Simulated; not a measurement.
**HfB5: one candidate of a structure search**

Aim: relax a trial structure of HfB5 and see where it ends.

Program: an electronic-structure code. Level of theory: DFT PBE, scalar-relativistic, plane waves, PAW. These are calculated values, not measurements.

## Step 1: The starting structure

Symmetry: F-43m, No. 216, cubic system. Conventional cell: a = 6.009 Å, b = 6.009 Å, c = 6.009 Å, α = 90.00°, β = 90.00°, γ = 90.00°. Hf (site symmetry -43m) is surrounded by 16 B at 2.49 to 2.60 Å. Around B (site symmetry -43m) lie 12 B at 2.49 Å and 4 Hf at 2.60 Å. B (site symmetry 3m) has 9 B at 2.12 to 2.49 Å and 3 Hf at 2.49 Å as nearest neighbours.

Coordinates:

```cif
data_structure
_symmetry_space_group_name_H-M 'F-43m'
_symmetry_Int_Tables_number 216
_cell_length_a 6.0092
_cell_length_b 6.0092
_cell_length_c 6.0092
_cell_angle_alpha 90.000
_cell_angle_beta 90.000
_cell_angle_gamma 90.000
_cell_volume 217.00
loop_
_atom_site_label
_atom_site_type_symbol
_atom_site_symmetry_multiplicity
_atom_site_Wyckoff_symbol
_atom_site_fract_x
_atom_site_fract_y
_atom_site_fract_z
_atom_site_occupancy
Hf1 Hf 4 a 0.00000 0.00000 0.00000 1
B1 B 4 c 0.25000 0.25000 0.25000 1
B2 B 16 e 0.62500 0.12500 0.12500 1
```

Recipe of the guess: species swapped into a database cell of CaAu5 (F-43m, No. 216), with Hf on the Ca sites and B on the Au sites. Its size is a rough estimate.

## Step 2: Probe: one point on a coarse mesh

input.yaml

```yaml
crystal:
  lattice:
    - [0.0, 3.00460376, 3.00460376]
    - [3.00460376, 0.0, 3.00460376]
    - [3.00460376, 3.00460376, 0.0]
  atoms:
    - { symbol: Hf, position: [0.0, 0.0, 0.0] }
    - { symbol: B, position: [0.75, 0.75, 0.75] }
    - { symbol: B, position: [0.375, 0.375, 0.875] }
    - { symbol: B, position: [0.375, 0.875, 0.375] }
    - { symbol: B, position: [0.875, 0.375, 0.375] }
    - { symbol: B, position: [0.375, 0.375, 0.375] }
basis:
  ecutwfc: 420
kpoints:
  mp_grid: { grid: [6, 6, 6] }
hamiltonian:
  xc: pbe
scf:
  occupations: { method: gaussian, width: 0.1 }
  lower_state_search: "off"
output:
  forces: true
  stress: true
  eigenvalues: true
```

On the command line:

```
$ dft run input.yaml --threads 1 --pin off --max-ram 2560MiB --backend cpu --events-out ev --progress --plain --runs-dir out
```

Output (excerpt; [...] marks lines left out):

```text
[...]
SCF converged after 7 iterations
Free energy (F): -16495.696386 eV
[...]
E sigma→0 (E₀):  -16495.686630 eV
Entropy (-TS):   -0.019514 eV (-3.252 meV/atom)
Fermi energy:    14.685227 eV
[...]
--- Forces (eV/Å), atoms counted from 1 ---
  atom   1  Hf     0.00000000    -0.00000000     0.00000000
  atom   2  B      0.00000000    -0.00000000    -0.00000000
  atom   3  B     -0.40509567    -0.40509567     0.40509567
  atom   4  B     -0.40509567     0.40509567    -0.40509567
  atom   5  B      0.40509567    -0.40509567    -0.40509567
  atom   6  B      0.40509567     0.40509567     0.40509567
[...]
--- Stress (GPa, compression-positive) ---
      -10.414323      -0.000000      -0.000000
        0.000000     -10.414323       0.000000
       -0.000000       0.000000     -10.414323
  P = ⅓ Tr σ = -10.4143 GPa (-104.143 kbar)
--- Band table (eV; the first three rows and the last of 16) ---
  k-point 0: bands = ["-45.7865", "-14.6262", "-14.6262", "-14.6262", "0.9883", "4.1862", "4.2224", "4.2224", "4.2224", "4.2387", "4.2387", "4.2387", "8.2692", "9.3525", "9.3525", "9.3525", "11.7925", "11.7925", "12.2322", "12.8644", "12.8644", "12.8644", "17.3922", "17.3922", "17.3922", [...]
[...]
```

It took 1.7 s on 1 thread of Intel Xeon Platinum 8488C (Sapphire Rapids), shared host; peak memory 0.39 GiB.

Read-out: pressure -10.4 GPa, largest force 0.70 eV/Å, gap on this mesh none (metal). A cheap, loose relaxation comes first.

## Step 3: Coarse relaxation

input.yaml, as its differences from that of step 2:

```diff
@@ -25 +25,6 @@
   eigenvalues: true
+relax:
+  adjacent_minimum: "off"
+  f_tol: 0.04
+  max_steps: 70
+  cell: { stress_tol: 0.4 }
```

On the command line:

```
$ dft run input.yaml --threads 1 --pin off --max-ram 2560MiB --backend cpu --events-out ev --progress --plain --runs-dir out
```

Output:

```text
Warning: RAYON_NUM_THREADS=1 ignored (pool sized by the plan → 1); use --threads N
Engine: dft, x86_64-unknown-linux-gnu
Pseudopotentials: kind: paw
Pseudopotential: Hf, paw, valence charge 26, recommended cutoff 420 eV (normal), Hf.paw
Pseudopotential: B, paw, valence charge 3, recommended cutoff 420 eV (normal), B.paw
Functional definition: PBE
  parameter kappa = 0.804
  parameter beta = 0.06672455060314922
  exchange = pbe_x(kappa = kappa, mu = beta*pi^2/3)
  correlation = pbe_c(beta = beta)
Crystal: 6 atoms, lattice volume = 54.249 Å³
Basis set: ecut = 420 eV, 1067 PW (Γ), exchange–correlation on 60×60×60 points (8 copies of the dense FFT grid, shifted against one another)
Bands: 27, of which v1, the nominal top of the filled ones, is band 21 counted from 1 (20 counted from 0)
Symmetry: 24 space group operations
Space group: F-43m (ITA 216), of the structure as read, at distance tolerance 3.8e-5 Å
k-points: 16 of 216 (time reversal used)
Non-local potential: Hf, projectors of the file, l = 0: 3, l = 1: 2, l = 2: 2, l = 3: 3
Non-local potential: B, projectors of the file, l = 0: 2, l = 1: 2, l = 2: 1
PAW form: soft (Blöchl's): semilocal exchange-correlation on the pseudo side does not see the compensation charge
PAW one-centre angular grid: Hf, 590 points (default); XC on 64 Gauss nodes
PAW one-centre angular grid: B, 110 points (default); XC on 64 Gauss nodes
Initial density: superposition of atomic densities (neutral atoms: chi_scale 0, normalization atom), corrected by the library's trained network
Initial wavefunctions: pseudopotential atomic-orbital guess
Functional: x = pbe(κ = 0.804, μ = 0.2195149727645171), c = pbe(β = 0.06672455060314922)
SCF iter   1: F=—  HF=-16495.714825 eV  |F-HF|=—  |Δ(HF+E_count)|=         —  Δρ=9.19e-3  dr2=7.56e-2  ethr=1.77e-3  ⟨swp⟩=4.5  Hψ=1575  notcnv=0
preconditioner: auto → Kerker (q_TF=auto, 2.604 Å⁻¹)  [metal: Δε(μ)=0.019 eV  Ē_g=14.472 eV  σ=0.100 eV  W_gap=0.10  n_scr=14 (ndim 8)  ℏωp=31.5 eV  f_vac=0.000  D(μ)=3.79/eV (n_scr^D=50)]
SCF iter   2: F=—  HF=-16495.701372 eV  |F-HF|=—  |Δ(HF+E_count)|=   1.35e-2  Δρ=4.83e-3  dr2=1.80e-2  ethr=1.84e-4  ⟨swp⟩=1.1  Hψ=562  notcnv=0  defer=1
SCF iter   3: F=—  HF=-16495.696920 eV  |F-HF|=—  |Δ(HF+E_count)|=   4.45e-3  Δρ=9.05e-4  dr2=5.71e-4  ethr=4.40e-5  ⟨swp⟩=2.8  Hψ=657  notcnv=0  defer=1
SCF iter   4: F=—  HF=-16495.696432 eV  |F-HF|=—  |Δ(HF+E_count)|=   4.88e-4  Δρ=5.33e-4  dr2=1.38e-4  ethr=1.39e-6  ⟨swp⟩=2.0  Hψ=740  notcnv=0  defer=1
SCF iter   5: F=—  HF=-16495.696394 eV  |F-HF|=—  |Δ(HF+E_count)|=   3.79e-5  Δρ=1.35e-4  dr2=8.06e-6  ethr=3.35e-7  ⟨swp⟩=2.0  Hψ=644  notcnv=0  defer=1
SCF iter   6: F=—  HF=-16495.696386 eV  |F-HF|=—  |Δ(HF+E_count)|=   7.96e-6  Δρ=2.19e-5  dr2=1.69e-7  ethr=1.97e-8  ⟨swp⟩=2.0  Hψ=735  notcnv=0  defer=1
SCF iter   7: F=-16495.696386 eV  HF=-16495.696386 eV  |F-HF|=1.48e-8  |Δ(HF+E_count)|=   9.08e-9  Δρ=5.34e-6  dr2=8.51e-9  ethr=2.44e-10  ⟨swp⟩=8.1  Hψ=1698  notcnv=0
SCF 1 converged in 7 iterations: F = -16495.696386 eV  dr2 = 8.51e-9
relax step   1: F+E_penalty+E_count = -16495.69638641 eV  Δ(F+E_penalty+E_count) = +0.000e0 eV  max|allowed force component| = 4.051e-1 eV/Å  Δτ_max = 0.0000 Å  P = -10.414 GPa  Ω = 54.249 Å³  (7 SCF iters, dr2 threshold 1.00e-7 eV, accepted)
Crystal: 6 atoms, lattice volume = 51.245 Å³
Basis set: ecut = 420 eV, 965 PW (Γ), exchange–correlation on 60×60×60 points (8 copies of the dense FFT grid, shifted against one another)
Initial density: handed on by an earlier stage of this run
Initial wavefunctions: those handed on with the density
iter 1 solved again at ethr=5.17e-5 eV; its pass at ethr=3.10e-3 eV (dr2=2.12e-2 eV) is discarded
SCF iter   1: F=—  HF=-16495.864567 eV  |F-HF|=—  |Δ(HF+E_count)|=         —  Δρ=5.12e-3  dr2=2.13e-2  ethr=5.17e-5  ⟨swp⟩=1.1  Hψ=2319  notcnv=0
preconditioner: auto → none  [insulator: Δε(μ)=0.359 eV  Ē_g=14.728 eV  σ=0.100 eV  W_gap=0.54  n_scr=14 (ndim 8)  ℏωp=32.4 eV  f_vac=0.000  D(μ)=3.98/eV (n_scr^D=58)  ε∞_Penn≈5.8]
SCF iter   2: F=—  HF=-16495.858064 eV  |F-HF|=—  |Δ(HF+E_count)|=   6.50e-3  Δρ=1.44e-3  dr2=1.20e-3  ethr=5.17e-5  ⟨swp⟩=2.0  Hψ=555  notcnv=0
SCF iter   3: F=—  HF=-16495.857758 eV  |F-HF|=—  |Δ(HF+E_count)|=   3.05e-4  Δρ=4.50e-4  dr2=6.40e-5  ethr=2.94e-6  ⟨swp⟩=2.1  Hψ=556  notcnv=0
SCF iter   4: F=—  HF=-16495.857757 eV  |F-HF|=—  |Δ(HF+E_count)|=   1.66e-6  Δρ=1.52e-4  dr2=7.98e-6  ethr=1.56e-7  ⟨swp⟩=2.0  Hψ=762  notcnv=0
SCF iter   5: F=—  HF=-16495.857758 eV  |F-HF|=—  |Δ(HF+E_count)|=   1.21e-6  Δρ=3.23e-5  dr2=6.65e-7  ethr=1.95e-8  ⟨swp⟩=2.0  Hψ=746  notcnv=0
SCF iter   6: F=-16495.857757 eV  HF=-16495.857757 eV  |F-HF|=9.02e-8  |Δ(HF+E_count)|=   8.82e-7  Δρ=1.96e-5  dr2=8.52e-8  ethr=1.46e-9  ⟨swp⟩=5.6  Hψ=1914  notcnv=0
SCF 2 converged in 6 iterations: F = -16495.857757 eV  dr2 = 8.52e-8
relax step   2: F+E_penalty+E_count = -16495.85775692 eV  Δ(F+E_penalty+E_count) = -1.614e-1 eV  max|allowed force component| = 4.531e-1 eV/Å  Δτ_max = 0.0185 Å  P = -0.059 GPa  Ω = 51.245 Å³  energy of the carried Pulay correction = +3.705e-3 eV  (6 SCF iters, dr2 threshold 6.00e-7 eV, accepted)
Crystal: 6 atoms, lattice volume = 50.136 Å³
Basis set: ecut = 420 eV, 941 PW (Γ), exchange–correlation on 60×60×60 points (8 copies of the dense FFT grid, shifted against one another)
iter 1 solved again at ethr=3.97e-4 eV; its pass at ethr=3.10e-3 eV (dr2=1.63e-1 eV) is discarded
SCF iter   1: F=—  HF=-16496.081322 eV  |F-HF|=—  |Δ(HF+E_count)|=         —  Δρ=1.29e-2  dr2=1.69e-1  ethr=3.97e-4  ⟨swp⟩=1.1  Hψ=2361  notcnv=0
preconditioner: auto → Kerker (q_TF=auto, 2.638 Å⁻¹)  [metal: Δε(μ)=0.053 eV  Ē_g=14.783 eV  σ=0.100 eV  W_gap=0.28  n_scr=14 (ndim 8)  ℏωp=32.8 eV  f_vac=0.000  D(μ)=2.44/eV (n_scr^D=14)]
SCF iter   2: F=—  HF=-16496.043479 eV  |F-HF|=—  |Δ(HF+E_count)|=   3.78e-2  Δρ=7.39e-3  dr2=5.62e-2  ethr=3.97e-4  ⟨swp⟩=1.0  Hψ=432  notcnv=0
SCF iter   3: F=—  HF=-16496.023566 eV  |F-HF|=—  |Δ(HF+E_count)|=   1.99e-2  Δρ=1.11e-3  dr2=7.83e-4  ethr=1.37e-4  ⟨swp⟩=2.0  Hψ=606  notcnv=0
SCF iter   4: F=—  HF=-16496.022574 eV  |F-HF|=—  |Δ(HF+E_count)|=   9.92e-4  Δρ=6.57e-4  dr2=2.63e-4  ethr=1.91e-6  ⟨swp⟩=2.0  Hψ=762  notcnv=0
SCF iter   5: F=—  HF=-16496.022473 eV  |F-HF|=—  |Δ(HF+E_count)|=   1.01e-4  Δρ=2.31e-4  dr2=2.05e-5  ethr=6.43e-7  ⟨swp⟩=2.0  Hψ=676  notcnv=0
SCF iter   6: F=—  HF=-16496.022471 eV  |F-HF|=—  |Δ(HF+E_count)|=   2.04e-6  Δρ=3.80e-5  dr2=6.18e-7  ethr=5.01e-8  ⟨swp⟩=2.0  Hψ=759  notcnv=0
SCF iter   7: F=-16496.022471 eV  HF=-16496.022471 eV  |F-HF|=5.92e-9  |Δ(HF+E_count)|=   1.90e-7  Δρ=6.08e-6  dr2=1.09e-8  ethr=1.46e-9  ⟨swp⟩=5.2  Hψ=1688  notcnv=0
SCF 3 converged in 7 iterations: F = -16496.022471 eV  dr2 = 1.09e-8
relax step   3: F+E_penalty+E_count = -16496.02247101 eV  Δ(F+E_penalty+E_count) = -1.647e-1 eV  max|allowed force component| = 3.670e-1 eV/Å  Δτ_max = 0.0621 Å  P = +5.335 GPa  Ω = 50.136 Å³  energy of the carried Pulay correction = +5.126e-3 eV  (7 SCF iters, dr2 threshold 6.00e-7 eV, accepted)
Crystal: 6 atoms, lattice volume = 51.798 Å³
iter 1 solved again at ethr=6.04e-4 eV; its pass at ethr=3.10e-3 eV (dr2=2.48e-1 eV) is discarded
SCF iter   1: F=—  HF=-16496.258559 eV  |F-HF|=—  |Δ(HF+E_count)|=         —  Δρ=1.53e-2  dr2=2.61e-1  ethr=6.04e-4  ⟨swp⟩=1.1  Hψ=2353  notcnv=0
preconditioner: auto → Kerker (q_TF=auto, 2.624 Å⁻¹)  [metal: Δε(μ)=0.081 eV  Ē_g=14.668 eV  σ=0.100 eV  W_gap=0.42  n_scr=14 (ndim 8)  ℏωp=32.2 eV  f_vac=0.000  D(μ)=1.71/eV (n_scr^D=14)]
SCF iter   2: F=—  HF=-16496.200851 eV  |F-HF|=—  |Δ(HF+E_count)|=   5.77e-2  Δρ=8.82e-3  dr2=8.62e-2  ethr=6.04e-4  ⟨swp⟩=1.5  Hψ=462  notcnv=0
SCF iter   3: F=—  HF=-16496.171085 eV  |F-HF|=—  |Δ(HF+E_count)|=   2.98e-2  Δρ=1.12e-3  dr2=7.99e-4  ethr=2.10e-4  ⟨swp⟩=2.0  Hψ=681  notcnv=0
SCF iter   4: F=—  HF=-16496.170293 eV  |F-HF|=—  |Δ(HF+E_count)|=   7.92e-4  Δρ=7.67e-4  dr2=3.87e-4  ethr=1.95e-6  ⟨swp⟩=2.0  Hψ=789  notcnv=0
SCF iter   5: F=—  HF=-16496.170129 eV  |F-HF|=—  |Δ(HF+E_count)|=   1.64e-4  Δρ=3.18e-4  dr2=6.37e-5  ethr=9.44e-7  ⟨swp⟩=2.0  Hψ=667  notcnv=0
SCF iter   6: F=—  HF=-16496.170111 eV  |F-HF|=—  |Δ(HF+E_count)|=   1.79e-5  Δρ=6.38e-5  dr2=2.21e-6  ethr=1.55e-7  ⟨swp⟩=2.8  Hψ=753  notcnv=0
SCF iter   7: F=-16496.170110 eV  HF=-16496.170110 eV  |F-HF|=1.42e-7  |Δ(HF+E_count)|=   1.05e-6  Δρ=1.33e-5  dr2=8.60e-8  ethr=1.46e-9  ⟨swp⟩=6.2  Hψ=1939  notcnv=0
SCF 4 converged in 7 iterations: F = -16496.170110 eV  dr2 = 8.60e-8
relax step   4: F+E_penalty+E_count = -16496.17010954 eV  Δ(F+E_penalty+E_count) = -1.476e-1 eV  max|allowed force component| = 4.511e-2 eV/Å  Δτ_max = 0.0760 Å  P = +1.352 GPa  Ω = 51.798 Å³  energy of the carried Pulay correction = +3.007e-3 eV  (7 SCF iters, dr2 threshold 6.00e-7 eV, accepted)
Crystal: 6 atoms, lattice volume = 52.239 Å³
iter 1 solved again at ethr=6.06e-6 eV; its pass at ethr=3.10e-3 eV (dr2=2.49e-3 eV) is discarded
SCF iter   1: F=—  HF=-16496.173605 eV  |F-HF|=—  |Δ(HF+E_count)|=         —  Δρ=1.53e-3  dr2=2.56e-3  ethr=6.06e-6  ⟨swp⟩=2.0  Hψ=2064  notcnv=0
preconditioner: auto → Kerker (q_TF=auto, 2.620 Å⁻¹)  [metal: Δε(μ)=0.073 eV  Ē_g=14.675 eV  σ=0.100 eV  W_gap=0.39  n_scr=14 (ndim 8)  ℏωp=32.1 eV  f_vac=0.000  D(μ)=1.77/eV (n_scr^D=14)]
SCF iter   2: F=—  HF=-16496.173056 eV  |F-HF|=—  |Δ(HF+E_count)|=   5.49e-4  Δρ=8.75e-4  dr2=8.20e-4  ethr=6.06e-6  ⟨swp⟩=1.4  Hψ=439  notcnv=0
SCF iter   3: F=—  HF=-16496.172777 eV  |F-HF|=—  |Δ(HF+E_count)|=   2.79e-4  Δρ=1.06e-4  dr2=6.72e-6  ethr=2.00e-6  ⟨swp⟩=2.0  Hψ=610  notcnv=0
SCF iter   4: F=—  HF=-16496.172775 eV  |F-HF|=—  |Δ(HF+E_count)|=   2.26e-6  Δρ=7.97e-5  dr2=3.39e-6  ethr=1.46e-9  ⟨swp⟩=9.3  Hψ=2779  notcnv=0
SCF iter   5: F=—  HF=-16496.172772 eV  |F-HF|=—  |Δ(HF+E_count)|=   2.60e-6  Δρ=3.48e-5  dr2=6.64e-7  ethr=8.26e-9  ⟨swp⟩=2.2  Hψ=719  notcnv=0
SCF iter   6: F=-16496.172772 eV  HF=-16496.172772 eV  |F-HF|=8.82e-8  |Δ(HF+E_count)|=   2.98e-7  Δρ=7.68e-6  dr2=3.33e-8  ethr=1.46e-9  ⟨swp⟩=3.9  Hψ=1307  notcnv=0
SCF 5 converged in 6 iterations: F = -16496.172772 eV  dr2 = 3.33e-8
relax step   5: F+E_penalty+E_count = -16496.17277155 eV  Δ(F+E_penalty+E_count) = -2.662e-3 eV  max|allowed force component| = 4.112e-3 eV/Å  Δτ_max = 0.0088 Å  P = +0.078 GPa  Ω = 52.239 Å³  energy of the carried Pulay correction = +2.456e-3 eV  (6 SCF iters, dr2 threshold 6.00e-7 eV, accepted)
Initial wavefunctions: pseudopotential atomic-orbital guess (no wavefunctions were taken with the density)
iter 1 solved again at ethr=7.00e-9 eV; its pass at ethr=3.10e-3 eV (dr2=2.87e-6 eV) is discarded
SCF iter   1: F=—  HF=-16496.170376 eV  |F-HF|=—  |Δ(HF+E_count)|=         —  Δρ=8.34e-5  dr2=4.27e-7  ethr=7.00e-9  ⟨swp⟩=4.0  Hψ=2922  notcnv=0
preconditioner: auto → Kerker (q_TF=auto, 2.620 Å⁻¹)  [metal: Δε(μ)=0.068 eV  Ē_g=14.680 eV  σ=0.100 eV  W_gap=0.36  n_scr=14 (ndim 8)  ℏωp=32.1 eV  f_vac=0.000  D(μ)=1.80/eV (n_scr^D=14)]
SCF iter   2: F=—  HF=-16496.170380 eV  |F-HF|=—  |Δ(HF+E_count)|=   3.49e-6  Δρ=5.01e-5  dr2=3.29e-7  ethr=1.04e-9  ⟨swp⟩=2.4  Hψ=771  notcnv=0
SCF iter   3: F=—  HF=-16496.170380 eV  |F-HF|=—  |Δ(HF+E_count)|=   2.78e-7  Δρ=3.05e-5  dr2=7.85e-8  ethr=8.02e-10  ⟨swp⟩=2.0  Hψ=709  notcnv=0
SCF iter   4: F=-16496.170380 eV  HF=-16496.170380 eV  |F-HF|=4.06e-9  |Δ(HF+E_count)|=   2.54e-7  Δρ=4.31e-6  dr2=2.01e-9  ethr=9.37e-12  ⟨swp⟩=3.9  Hψ=1972  notcnv=0
SCF 6 converged in 4 iterations: F = -16496.170380 eV  dr2 = 2.01e-9
relax step   6: F+E_penalty+E_count = -16496.17038034 eV  Δ(F+E_penalty+E_count) = +2.391e-3 eV  max|allowed force component| = 4.708e-3 eV/Å  Δτ_max = 0.0000 Å  P = +0.048 GPa  Ω = 52.239 Å³  stress off target by 4.80e-2 GPa  SCF on the basis re-selected at this cell (its energy is not comparable with the rows above)  (4 SCF iters)
basis re-selected at this cell: Δ(F+E_penalty+E_count) = +2.391e-3 eV, ΔP = -0.030 GPa vs the last step (what re-selecting the basis moved, of the pressure what is left beyond the Pulay correction that the steps carried, after the strain that the cell walked since its last selection, with what the two solves' SCF thresholds leave and, on support functions, any second-order correction that the steps lacked; it is no measure of the basis error at this ecutwfc). This SCF's stress stands 4.80e-2 GPa from its target on what of the cell is left free (relax.cell.stress_tol is 4.00e-1 GPa) and its largest allowed force component is 4.71e-3 eV/Å (relax.f_tol is 4.00e-2 eV/Å): within both
SCF converged after 4 iterations
Free energy (F): -16496.170380 eV
Harris-Foulkes:  -16496.170380 eV  (|F-HF|=4.06e-9)
Internal energy: -16496.161401 eV  (E = F + TS)
E sigma→0 (E₀):  -16496.165891 eV
Entropy (-TS):   -0.008979 eV (-1.497 meV/atom)
Fermi energy:    15.282657 eV
--- Per-component energies (eV) ---
  E_band       = 86.176061
  E_kinetic    = 658.325138
  E_local      = -6125.649467  (includes V_loc(G=0)·N_el)
  E_nonlocal   = -1183.335530
  E_hartree    = 2893.620449
  E_xc         = -459.944513
  E_vxc        = -456.325188  (∫ρ·V_xc dr)
  E_paw        = -7321.692053  (= ΣΔE_a)
  E_vpaw       = 1405.917383  (= ΣTr[D̂ρ^β])
  E_aug_tail   = -0.000016  (compensation charges beyond the density's cutoff)
  E_ewald      = -4957.485409
  E_smearing   = -0.008979  (= −TS)
  E_closure    = 0.000000  (closes the sum)
  Σ components = -16496.170380   (vs F -16496.170380, Δ=0.00e0)
--- Forces (eV/Å), atoms counted from 1 ---
  atom   1  Hf     0.00000000    -0.00000000    -0.00000000
  atom   2  B      0.00000000    -0.00000000    -0.00000000
  atom   3  B      0.00470836     0.00470836    -0.00470836
  atom   4  B      0.00470836    -0.00470836     0.00470836
  atom   5  B     -0.00470836     0.00470836     0.00470836
  atom   6  B     -0.00470836    -0.00470836    -0.00470836
  max |Σ_I F_I| component: 3.47e-16 eV/Å
--- Stress (GPa, compression-positive) ---
        0.047976      -0.000000      -0.000000
       -0.000000       0.047976       0.000000
       -0.000000       0.000000       0.047976
  P = ⅓ Tr σ = 0.0480 GPa (0.480 kbar)
--- Band table (eV; the first three rows and the last of 16) ---
  k-point 0: bands = ["-45.1522", "-13.9927", "-13.9927", "-13.9927", "0.9289", "4.8298", "4.8485", "4.8485", "4.8485", "4.8748", "4.8748", "4.8748", "8.4095", "9.9683", "9.9683", "9.9683", "12.3091", "12.3091", "12.6939", "12.7004", "12.7004", "12.7004", "18.6892", "18.6892", "18.6892", "23.8959", "23.8959"]
  k-point 1: bands = ["-45.1519", "-14.0155", "-13.9960", "-13.9960", "1.2436", "4.8325", "4.8434", "4.8527", "4.8527", "4.8702", "4.8702", "4.8751", "7.6388", "9.1606", "9.7779", "9.7779", "11.8965", "11.8965", "13.1434", "13.8467", "13.8467", "14.7202", "17.5727", "18.6078", "18.6078", "23.1002", "23.1002"]
  k-point 2: bands = ["-45.1512", "-14.0606", "-14.0028", "-14.0028", "2.0858", "4.8248", "4.8454", "4.8580", "4.8580", "4.8650", "4.8650", "4.8756", "5.8786", "8.9231", "9.3282", "9.3282", "12.3786", "12.3786", "13.7726", "14.9070", "14.9070", "16.4142", "18.2286", "18.3241", "18.3241", "22.4489", "22.4489"]
  k-point 15: bands = ["-45.1504", "-14.0648", "-14.0397", "-14.0277", "2.9786", "4.8522", "4.8552", "4.8593", "4.8595", "4.8611", "4.8653", "4.8739", "6.1135", "6.8801", "7.7641", "10.5458", "11.9496", "13.8147", "13.8790", "15.2353", "16.5409", "17.4964", "18.0468", "18.8428", "20.5421", "20.5556", "21.6046"]
--- Relaxed structure (5 steps of the walk, 5 accepted, 1 SCFs on fresh bases) ---
  F+E_penalty+E_count = -16496.17038034 eV   max|allowed force component| = 4.708e-3 eV/Å   (the final SCF, on the basis selected at the relaxed cell)
  cell:  # Å, volume = 52.2390 Å³
    - [-1.650542303080607e-33, 2.967028406706259, 2.967028406706259]
    - [2.967028406706259, -1.653263007630221e-33, 2.967028406706259]
    - [2.967028406706259, 2.967028406706259, -9.918120410935577e-35]
  atoms:
    - { symbol: Hf, position: [4.57072832730187e-19, 3.1273404344697007e-19, -5.532986922523316e-19] }
    - { symbol: B, position: [0.7499999999999999, 0.7499999999999999, 0.7499999999999999] }
    - { symbol: B, position: [0.39088717147299773, 0.39088717147299773, 0.8273384855810064] }
    - { symbol: B, position: [0.39088717147299773, 0.8273384855810064, 0.3908871714729977] }
    - { symbol: B, position: [0.8273384855810064, 0.39088717147299773, 0.3908871714729977] }
    - { symbol: B, position: [0.39088717147299773, 0.39088717147299773, 0.39088717147299773] }
```

Wall time 13 s (1 thread of Intel Xeon Platinum 8488C (Sapphire Rapids), shared host); peak memory 0.41 GiB.

The steps of the relaxation:

| step | E - E(step 1) (eV/cell) | largest force component (eV/Å) | pressure (GPa) | volume (Å³) |
| --- | --- | --- | --- | --- |
| 1 | 0.0000 | 0.4051 | -10.41 | 54.25 |
| 2 | -0.1614 | 0.4531 | -0.06 | 51.25 |
| 3 | -0.3261 | 0.3670 | 5.33 | 50.14 |
| 4 | -0.4737 | 0.0451 | 1.35 | 51.80 |
| 5 | -0.4764 | 0.0041 | 0.08 | 52.24 |
| 6 | -0.4740 | 0.0047 | 0.05 | 52.24 |

Step 1 is the start. Step 6 repeats the geometry before it on a plane-wave basis chosen anew for that cell, so its energy need not be comparable with the rows above.

Lengths and angles in the start's conventional setting:

|  | before | after | change |
| --- | --- | --- | --- |
| a (Å) | 6.009 | 5.934 | -1.3 % |
| b (Å) | 6.009 | 5.934 | -1.3 % |
| c (Å) | 6.009 | 5.934 | -1.3 % |
| volume (Å³/atom) | 9.04 | 8.71 | -3.7 % |
| shortest distance (Å) | 2.125 | 1.831 | -13.8 % |
| space group (0.01 Å) | F-43m | F-43m | same |

Forces and stress were held to the start's 24 operations: a distortion of lower symmetry was not tested.

(Part 1 of 2 ends here.)
